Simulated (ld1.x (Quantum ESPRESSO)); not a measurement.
# Sm: generating and testing an ultrasoft potential

Aim: build the potential from the settings below, then test how well it stands in for the atom: other configurations, scattering, ghost states and the plane-wave cutoff that it needs.

The numbers are computed with ld1.x (Quantum ESPRESSO) 7.5 (PBEsol, scalar-relativistic, spin-unpolarised reference atom).

## 1. Starting point

Typed settings, in words:

| Quantity | Value |
| --- | --- |
| element | samarium (Sm, Z = 62) |
| type | ultrasoft |
| frozen core | [Kr] 4d10 |
| valence charge | 16 |
| reference configuration | 4f6 5s2 5p6 5d0 6s2 6p0 |
| partial waves | 5s (bound): rcut 2.10, rcutus 2.25 bohr; 6s (bound): rcut 2.10, rcutus 2.25 bohr; 5p (bound): rcut 2.20, rcutus 2.60 bohr; 6p (bound, empty): rcut 2.20, rcutus 2.60 bohr; 5d (bound, empty): rcut 3.75, rcutus 4.10 bohr; 5d channel at 1.55 Ry: rcut 3.75, rcutus 4.10 bohr; 4f (bound): rcut 0.80, rcutus 0.95 bohr; 4f channel at 0.85 Ry: rcut 0.80, rcutus 0.95 bohr |
| local potential | all-electron potential smoothed inside 3.60 bohr (lloc = -2) |
| core correction | a·sin(br)/r model core inside 0.60 bohr |
| augmentation charge | PSQ, radius 0.90 bohr |

The outer shells as boxes (Hund's rule for the drawing; the calculation is spin-unpolarised):

```
[Kr] core
4d [↑↓][↑↓][↑↓][↑↓][↑↓]
4f [↑ ][↑ ][↑ ][↑ ][↑ ][↑ ][  ]
5s [↑↓]
5p [↑↓][↑↓][↑↓]
5d [  ][  ][  ][  ][  ]
6s [↑↓]
6p [  ][  ][  ]
```

## 2. The generation run

Sm.in

```
 &input
   title='Sm', zed=62., rel=1, dft='PBESOL', iswitch=3,
   config='[Xe] 4f6 5d0 6s2 6p0',
   nld=4, rlderiv=4.45, eminld=-5.0, emaxld=5.0, deld=0.02
 /
 &inputp
   pseudotype=3, tm=.true., lloc=-2, rcloc=3.60,
   nlcc=.true., rcore=0.60,
   which_augfun='PSQ', rmatch_augfun=0.90,
   file_pseudopw='Sm.UPF', file_wfcaegen='ae.wfc', file_wfcncgen='nc.wfc', file_beta='beta', file_chi='chi', file_wfcusgen='us.wfc'
 /
8
5S  1  0   2.00   0.00  2.10  2.25  0.0
6S  2  0   2.00   0.00  2.10  2.25  0.0
5P  2  1   6.00   0.00  2.20  2.60  0.0
6P  3  1   0.00   0.00  2.20  2.60  0.0
5D  3  2   0.00   0.00  3.75  4.10  0.0
5D  3  2   0.00   1.55  3.75  4.10  0.0
4F  4  3   6.00   0.00  0.80  0.95  0.0
4F  4  3   0.00   0.85  0.80  0.95  0.0
 &test
   configts(1)='4f6 5s2 5p6 5d0 6s2 6p0'
 /
```

The run is started by

```console
$ ld1.x < Sm.in > Sm.out
```

Output in Sm.out (without the banner and most projector matrices):

```text
     Program LD1 v.7.5
     --------------------------- All-electron run ----------------------------

     Sm
     scalar relativistic calculation

     atomic number is 62.00
     dft =PBESOL   lsd =0 sic =0 latt =0  beta=0.20 tr2=1.0E-14
     Exchange-correlation= PBESOL
                           (   1   4  10   8   0   0   0)
     mesh =1259 r(mesh) =  99.27220 a.u. xmin = -7.00 dx = 0.01250
     1 Ry =  13.60569312 eV, c = 137.03599908

     n l     nl                  e(Ry)          e(Ha)          e(eV)
     1 0     1S 1( 2.00)     -3429.4609     -1714.7305    -46660.1929
     2 0     2S 1( 2.00)      -560.4290      -280.2145     -7625.0243
     2 1     2P 1( 6.00)      -499.9710      -249.9855     -6802.4517
     3 0     3S 1( 2.00)      -122.7710       -61.3855     -1670.3848
     3 1     3P 1( 6.00)      -103.8747       -51.9373     -1413.2867
     4 0     4S 1( 2.00)       -24.3776       -12.1888      -331.6737
     4 1     4P 1( 6.00)       -18.1675        -9.0837      -247.1809
     3 2     3D 1(10.00)       -78.2849       -39.1424     -1065.1201
     5 0     5S 1( 2.00)        -3.1824        -1.5912       -43.2991
     5 1     5P 1( 6.00)        -1.7085        -0.8543       -23.2454
     4 2     4D 1(10.00)        -9.4584        -4.7292      -128.6883
     4 3     4F 1( 6.00)        -0.1844        -0.0922        -2.5083
     5 2     5D 1( 0.00)        -0.1249        -0.0624        -1.6991
     6 0     6S 1( 2.00)        -0.2646        -0.1323        -3.6004
     6 1     6P 1( 0.00)        -0.0876        -0.0438        -1.1916

     final scf error:  2.8E-15 reached in  29 iterations

     Etot =  -20847.073605 Ry,  -10423.536802 Ha, -283638.885979 eV

     Ekin =   22284.230085 Ry,   11142.115042 Ha,  303192.396016 eV
     Encl =  -50759.764611 Ry,  -25379.882306 Ha, -690621.780299 eV
     Eh   =    8091.569994 Ry,    4045.784997 Ha,  110091.418222 eV
     Exc  =    -463.109072 Ry,    -231.554536 Ha,   -6300.919916 eV

     normalization and overlap integrals

     s(1S/1S) =  1.000000  <r> =   0.0227  <r2> =    0.0007  r(max) =   0.0144
     s(2S/2S) =  1.000000  <r> =   0.0970  <r2> =    0.0111  r(max) =   0.0819
     s(2P/2P) =  1.000000  <r> =   0.0855  <r2> =    0.0089  r(max) =   0.0662
     s(3S/3S) =  1.000000  <r> =   0.2550  <r2> =    0.0743  r(max) =   0.2341
     s(3P/3P) =  1.000000  <r> =   0.2534  <r2> =    0.0744  r(max) =   0.2283
     s(4S/4S) =  1.000000  <r> =   0.5793  <r2> =    0.3787  r(max) =   0.5408
     s(4P/4P) =  1.000000  <r> =   0.6134  <r2> =    0.4280  r(max) =   0.5615
     s(3D/3D) =  1.000000  <r> =   0.2310  <r2> =    0.0628  r(max) =   0.1869
     s(5S/5S) =  1.000000  <r> =   1.4093  <r2> =    2.2363  r(max) =   1.2654
     s(5P/5P) =  1.000000  <r> =   1.6611  <r2> =    3.1422  r(max) =   1.4339
     s(4D/4D) =  1.000000  <r> =   0.6709  <r2> =    0.5225  r(max) =   0.5903
     s(4F/4F) =  1.000000  <r> =   1.0190  <r2> =    1.4706  r(max) =   0.6129
     s(5D/5D) =  1.000000  <r> =   3.3263  <r2> =   13.9297  r(max) =   2.1660
     s(6S/6S) =  1.000000  <r> =   4.2999  <r2> =   20.9977  r(max) =   3.6615
     s(6P/6P) =  1.000000  <r> =   5.9959  <r2> =   41.4113  r(max) =   4.9425

     ------------------------ End of All-electron run ------------------------

     --------------------- Generating US pseudopotential ---------------------

      Generating local potential from pseudized AE potential:
      Matching radius rcloc =   3.6000
      Enforcing V''(0)=0 (lloc=-2)

      Local pseudo, rcloc= 3.571 Estimated cut-off energy=     2.43 Ry

      Computing core charge for nlcc:

       r > 0.61 : true rho core
       r < 0.61 : rho core = a sin(br)/r    a=  77.77  b=   3.73

      Integrated core pseudo-charge :  22.00
      Wfc-us  5S rcutus= 2.277  Estimated cut-off energy=    10.65 Ry
      Wfc-us  6S rcutus= 2.277  Estimated cut-off energy=    21.44 Ry
      Wfc-us  5P rcutus= 2.580  Estimated cut-off energy=    12.78 Ry
      Wfc-us  6P rcutus= 2.580  Estimated cut-off energy=    23.46 Ry
      Wfc-us  5D rcutus= 4.149  Estimated cut-off energy=     6.71 Ry
      Wfc-us  5D rcutus= 4.149  Estimated cut-off energy=     7.29 Ry
      Wfc-us  4F rcutus= 0.949  Estimated cut-off energy=   172.67 Ry
      Wfc-us  4F rcutus= 0.949  Estimated cut-off energy=   177.36 Ry

     Q pseudized with Bessel functions
     Expected ecutrho=     755.2610 due to l1=  2   l2=  3

     ------------------- End of pseudopotential generation -------------------

     [... the all-electron block is printed once more ...]


     Computing logarithmic derivative in   4.44436
     Computing logarithmic derivative in   4.44436
     Computing the partial wave expansion
     R is outside the sphere for l=    0 j= 0.00
     R is outside the sphere for l=    0 j= 0.00
     R is outside the sphere for l=    1 j= 0.00
     R is outside the sphere for l=    1 j= 0.00
     R is outside the sphere for l=    2 j= 0.00
     R is outside the sphere for l=    2 j= 0.00
     R is outside the sphere for l=    3 j= 0.00
     R is outside the sphere for l=    3 j= 0.00

     ---------------------- Testing the pseudopotential ----------------------

     Sm
     scalar relativistic calculation

     atomic number is 62.00   valence charge is 16.00
     dft =PBESOL   lsd =0 sic =0 latt =0  beta=0.20 tr2=1.0E-14
     mesh =1259 r(mesh) =  99.27220 xmin = -7.00 dx = 0.01250

     n l     nl             e AE (Ry)        e PS (Ry)    De AE-PS (Ry)
     4 3     4F   1( 6.00)       -0.18435       -0.18433       -0.00003
     1 0     5S   1( 2.00)       -3.18243       -3.18241       -0.00002
     2 1     5P   1( 6.00)       -1.70850       -1.70848       -0.00002
     3 2     5D   1( 0.00)       -0.12488       -0.12487       -0.00001
     2 0     6S   1( 2.00)       -0.26463       -0.26462       -0.00000
     3 1     6P   1( 0.00)       -0.08758       -0.08758       -0.00000

     eps = 9.7E-15  iter =  7

     Etot =  -20847.073605 Ry,  -10423.536802 Ha, -283638.885979 eV
     Etotps =  -234.481367 Ry,    -117.240683 Ha,   -3190.281516 eV

     Ekin =     111.135500 Ry,      55.567750 Ha,    1512.075512 eV
     Encl =    -288.122160 Ry,    -144.061080 Ha,   -3920.101690 eV
     Ehrt =     151.537616 Ry,      75.768808 Ha,    2061.774303 eV
     Ecxc =     -97.828844 Ry,     -48.914422 Ha,   -1331.029235 eV
     (Ecc =     -68.142013 Ry,     -34.071006 Ha,    -927.119315 eV)
     Epseu=    -111.203479 Ry,     -55.601739 Ha,   -1513.000407 eV

     ---------------------- End of pseudopotential test ----------------------
```

Wall time 2.2 s (1 thread of Neoverse-V1, shared host). (Generation and the later configuration tests together.)

All-electron and pseudo partial waves u(r) = r·R(r), from the program's wave files:

```csv
r (bohr),6p AE,6p PS,5d AE,5d PS
0.205,-0.0659,-0.0302,0.1036,0.0007
0.410,0.0912,-0.1099,-0.1908,0.0056
0.615,0.0629,-0.2108,-0.1920,0.0183
0.820,-0.0587,-0.2983,-0.0164,0.0413
1.025,-0.1488,-0.3441,0.1757,0.0755
1.230,-0.1820,-0.3360,0.3294,0.1204
1.435,-0.1689,-0.2795,0.4371,0.1740
1.640,-0.1261,-0.1932,0.5051,0.2327
1.845,-0.0674,-0.0988,0.5430,0.2926
2.050,-0.0022,-0.0120,0.5593,0.3492
2.255,0.0633,0.0620,0.5608,0.3986
2.460,0.1256,0.1256,0.5527,0.4376
2.665,0.1830,0.1830,0.5386,0.4644
2.870,0.2347,0.2347,0.5211,0.4785
3.075,0.2805,0.2805,0.5018,0.4808
3.280,0.3204,0.3204,0.4815,0.4733
3.485,0.3545,0.3545,0.4609,0.4588
3.690,0.3831,0.3831,0.4401,0.4400
3.895,0.4063,0.4063,0.4194,0.4195
4.100,0.4246,0.4246,0.3987,0.3987
4.305,0.4382,0.4382,0.3783,0.3783
4.510,0.4474,0.4474,0.3583,0.3583
4.715,0.4528,0.4528,0.3385,0.3385
4.920,0.4546,0.4546,0.3193,0.3193
5.125,0.4533,0.4533,0.3005,0.3005
5.330,0.4492,0.4492,0.2824,0.2824
```

## 3. Configuration tests

Sm.test.in

```
 &input
   title='Sm', zed=62., rel=1, dft='PBESOL', iswitch=2,
   config='[Xe] 4f6 5d0 6s2 6p0'
 /
 &test
   file_pseudo='Sm.UPF', nconf=8,
   configts(1)='4f6 5s2 5p6 5d0 6s2 6p0',
   configts(2)='4f6 5s2 5p6 5d0 6s1 6p0',
   configts(3)='4f6 5s2 5p6 5d0 6s0 6p0',
   configts(4)='4f5 5s2 5p6 5d0 6s0 6p0',
   configts(5)='4f5 5s2 5p6 5d0 6s2 6p0',
   configts(6)='4f6 5s2 5p6 5d1 6s1 6p0',
   configts(7)='4f6 5s1 5p6 5d0 6s2 6p0',
   configts(8)='4f7 5s2 5p6 5d0 6s0 6p0'
 /
```

The run is started by

```console
$ ld1.x < Sm.test.in > Sm.test.out
```

Sm.test.out, the pseudopotential blocks, each with the warnings that came before it:

```text
     ---------------------- Testing the pseudopotential ----------------------

     Sm
     scalar relativistic calculation

     atomic number is 62.00   valence charge is 16.00
     dft =PBESOL   lsd =0 sic =0 latt =0  beta=0.20 tr2=1.0E-14
     mesh =1259 r(mesh) =  99.27220 xmin = -7.00 dx = 0.01250

     n l     nl             e AE (Ry)        e PS (Ry)    De AE-PS (Ry)
     4 3     4F   1( 6.00)       -0.18435       -0.18433       -0.00003
     1 0     5S   1( 2.00)       -3.18243       -3.18241       -0.00002
     2 1     5P   1( 6.00)       -1.70850       -1.70848       -0.00002
     3 2     5D   1( 0.00)       -0.12488       -0.12487       -0.00001
     2 0     6S   1( 2.00)       -0.26463       -0.26462       -0.00000
     3 1     6P   1( 0.00)       -0.08758       -0.08758       -0.00000

     eps = 8.9E-15  iter =  7

     Etot =  -20847.073605 Ry,  -10423.536802 Ha, -283638.885978 eV
     Etotps =  -234.481367 Ry,    -117.240683 Ha,   -3190.281519 eV

     Ekin =     111.135500 Ry,      55.567750 Ha,    1512.075509 eV
     Encl =    -288.122160 Ry,    -144.061080 Ha,   -3920.101690 eV
     Ehrt =     151.537616 Ry,      75.768808 Ha,    2061.774303 eV
     Ecxc =     -97.828844 Ry,     -48.914422 Ha,   -1331.029235 eV
     (Ecc =     -68.142013 Ry,     -34.071006 Ha,    -927.119315 eV)
     Epseu=    -111.203479 Ry,     -55.601739 Ha,   -1513.000406 eV

     ---------------------- End of pseudopotential test ----------------------

     ---------------------- Testing the pseudopotential ----------------------

     Sm
     [...]
     n l     nl             e AE (Ry)        e PS (Ry)    De AE-PS (Ry)
     4 3     4F   1( 6.00)       -0.63325       -0.63240       -0.00085
     1 0     5S   1( 2.00)       -3.63642       -3.63637       -0.00006
     2 1     5P   1( 6.00)       -2.16131       -2.16133        0.00002
     3 2     5D   1( 0.00)       -0.53032       -0.52998       -0.00034
     2 0     6S   1( 1.00)       -0.61850       -0.61852        0.00002
     3 1     6P   1( 0.00)       -0.38770       -0.38769       -0.00000

     eps = 4.7E-15  iter = 11

     Etot =  -20846.635297 Ry,  -10423.317649 Ha, -283632.922500 eV
     Etotps =  -234.042882 Ry,    -117.021441 Ha,   -3184.315628 eV
     dEtot_ae =       0.438308 Ry
     dEtot_ps =       0.438485 Ry,   Delta E=      -0.000177 Ry

     [...]
     ---------------------- End of pseudopotential test ----------------------

     Warning: n=1, l=0 expected 0 nodes, found 1
     Warning: n=4, l=3 expected 0 nodes, found 1
     ---------------------- Testing the pseudopotential ----------------------

     Sm
     [...]
     n l     nl             e AE (Ry)        e PS (Ry)    De AE-PS (Ry)
     4 3     4F   1( 6.00)       -1.15663       -1.15475       -0.00189
     1 0     5S   1( 2.00)       -4.16597       -4.16578       -0.00019
     2 1     5P   1( 6.00)       -2.68645       -2.68640       -0.00005
     3 2     5D   1( 0.00)       -0.99661       -0.99535       -0.00126
     2 0     6S   1( 0.00)       -1.00026       -1.00030        0.00004
     3 1     6P   1( 0.00)       -0.70976       -0.70976       -0.00000

     eps = 4.7E-16  iter = 10

     Etot =  -20845.827766 Ry,  -10422.913883 Ha, -283621.935472 eV
     Etotps =  -233.235040 Ry,    -116.617520 Ha,   -3173.324377 eV
     dEtot_ae =       1.245839 Ry
     dEtot_ps =       1.246327 Ry,   Delta E=      -0.000488 Ry

     [...]
     ---------------------- End of pseudopotential test ----------------------

     BEWARE! Errors in PS-KS equations
     Warning: n=2, l=0 expected 1 nodes, found 4
     Warning: n=2, l=1 expected 0 nodes, found 1
     Warning: n=3, l=1 expected 1 nodes, found 4
     ---------------------- Testing the pseudopotential ----------------------

     Sm
     [...]
     n l     nl             e AE (Ry)        e PS (Ry)    De AE-PS (Ry)
     4 3     4F   1( 5.00)       -2.38652       -0.93062       -1.45589  !
     1 0     5S   1( 2.00)       -5.22810       -4.16653       -1.06157  !
     2 1     5P   1( 6.00)       -3.67708       -3.67708        0.00000
     3 2     5D   1( 0.00)       -1.79381       -1.79381        0.00000
     2 0     6S   1( 0.00)       -1.59950       -1.59950        0.00000
     3 1     6P   1( 0.00)       -1.22444       -1.22444        0.00000

     eps = 5.5E-21  iter =  7

     Etot =  -20844.072443 Ry,  -10422.036221 Ha, -283598.053092 eV
     Etotps =  -103.190681 Ry,     -51.595341 Ha,   -1403.980740 eV
     dEtot_ae =       3.001162 Ry
     dEtot_ps =     131.290686 Ry,   Delta E=    -128.289524 Ry

     [...]
     ---------------------- End of pseudopotential test ----------------------
```

5 tests gave no usable energy difference (4f5 5s2 5p6 5d0 6s0 6p0; 4f5 5s2 5p6 5d0 6s2 6p0; 4f6 5s2 5p6 5d1 6s1 6p0; 4f6 5s1 5p6 5d0 6s2 6p0; others); the test run stopped with "negative rho".

The tests as a table, with energies relative to 4f6 5s2 5p6 5d0 6s2 6p0. A star marks tests that logged a warning.

```tsv
valence configuration	charge	ΔE all-electron (eV)	error AE − PS (meV)
4f6 5s2 5p6 5d0 6s1 6p0	+1	5.963	-2.4
4f6 5s2 5p6 5d0 6s0 6p0 *	+2	16.951	-6.6
```

## 4. Does it scatter like the atom?

Taken from the files of the generation run. The phase is arctan(r·u′/u) with u = r·R, unwrapped, with energies in Ry. A pole is an energy at which the radial function vanishes at the test radius. The pseudo phase is shifted by a multiple of π to meet the all-electron one at the reference energy. Levels narrower than the energy grid can be missing from the poles. The last column is the largest difference on the grid between −1 and +1 Ry.

| channel | radius (bohr) | reference (Ry) | poles AE | poles PS | window around the reference with phases within 0.05 rad (Ry) | largest difference near zero (rad) |
| --- | --- | --- | --- | --- | --- | --- |
| s | 4.44 | -0.26 | -3.19, 0.29, 3.25 | -3.19, 0.29, 3.28 | below 1.5 | 0.002 |
| p | 4.44 | -0.09 | -1.71, 0.89, 4.05 | -1.71, 0.89, 4.23 | below 2.0 | 0.001 |
| d | 4.44 | -0.12 | 0.05, 2.07 | 0.06, 2.12 | below 0.5 | 0.143 |
| f | 4.44 | -0.18 | -0.18, 1.53, 3.96 | -0.18, 1.53, 4.29 | below 2.3 | 0.001 |

Phases (rad) along the scan:

```csv
E (Ry),d AE,d PS,s AE,s PS
-5.00,1.469,1.470,1.466,1.466
-4.48,1.464,1.465,1.459,1.459
-3.96,1.457,1.458,1.451,1.451
-3.44,1.448,1.450,1.441,1.441
-2.92,1.437,1.440,-1.713,-1.713
-2.40,1.423,1.426,-1.731,-1.731
-1.88,1.403,1.407,-1.759,-1.759
-1.36,1.371,1.377,-1.809,-1.809
-0.84,1.306,1.315,-1.940,-1.940
-0.32,0.966,0.985,-3.386,-3.386
0.20,-1.720,-1.699,-4.671,-4.671
0.72,-2.367,-2.234,-4.850,-4.849
1.24,-4.399,-4.388,-5.133,-5.125
1.76,-4.650,-4.648,-7.175,-7.140
2.28,-4.747,-4.734,-7.694,-7.688
2.80,-4.843,-4.795,-7.803,-7.800
3.32,-5.116,-4.868,-7.861,-7.858
3.84,-7.350,-5.019,-7.911,-7.908
4.36,-7.717,-5.914,-7.979,-7.976
4.88,-7.801,-7.492,-8.158,-8.158
```

## 5. Plane-wave convergence, by spherical Bessel functions

A separate test, outside the generator: the pseudo-atom's Hamiltonian at the reference potential is diagonalised in spherical Bessel functions j_l(qr) that vanish at 20 bohr, with q² up to the cutoff.

All-electron valence levels (Ry): 5s -3.1824, 6s -0.2646, 5p -1.7085, 6p -0.0876, 5d -0.1249, 4f -0.1844. The lowest levels of each channel (Ry) by cutoff; the last column sums, over occupied levels, occupation times the distance from the level at 400 Ry. A positive value at high cutoff is not a bound level.

```csv
cutoff (Ry),s #1,s #2,p #1,p #2,d #1,f #1,Σ f·Δε (mRy)
8,-3.1735,-0.2429,-1.6935,-0.0714,-0.1248,0.0932,1817.3
25,-3.1824,-0.2646,-1.7085,-0.0874,-0.1249,0.0932,1665.9
50,-3.1824,-0.2646,-1.7085,-0.0875,-0.1249,0.0931,1665.4
100,-3.1824,-0.2646,-1.7085,-0.0875,-0.1249,0.0011,1113.1
180,-3.1824,-0.2646,-1.7085,-0.0875,-0.1249,-0.1818,15.5
230,-3.1824,-0.2646,-1.7085,-0.0875,-0.1249,-0.1839,2.9
400,-3.1824,-0.2646,-1.7085,-0.0875,-0.1249,-0.1844,0.0
```

The sum stays within 10 mRy from 230 Ry and within 1 mRy only somewhere over 300 Ry. The sum leaves out empty levels, which can need more. Ghost test: no level below the all-electron spectrum of its channel (s, p, d, f tested).

## 6. Summary of results

| quantity | value |
| --- | --- |
| cutoffs for 10 and 1 mRy, occupied levels | 230 Ry and over 300 Ry |
| bound ghosts | none found |
| largest test error (AE − PS) | -6.6 meV, for 4f6 5s2 5p6 5d0 6s0 6p0 (one of 2 tests with a warning) (5 tests unsolved) |
| largest phase difference near zero energy, channels read | 0.143 rad |
| lowest eigenvalue of the overlap (Bessel basis) | 0.115 (p) |
| density cutoff estimated by the generator | 755 Ry |

What this shows: By total energies transferability is good where solved: the largest error is 6.6 meV on 17.0 eV, for 4f6 5s2 5p6 5d0 6s0 6p0. The test run broke off, so later configurations gave nothing; the verdict rests on few tests. It counts as very hard, with 230 Ry needed at the looser tolerance. The tighter tolerance needs over 300 Ry, and converged work needs a cutoff nearer that. The slowest occupied level is 4f: taken alone it needs 230 Ry to come within 1 mRy, against 18 Ry for 6s. It is free of bound ghosts as far as tested. Near zero energy the largest phase difference among the channels read is 0.14 rad, in the d channel. These are tests on the free atom; a crystal test is still owed.
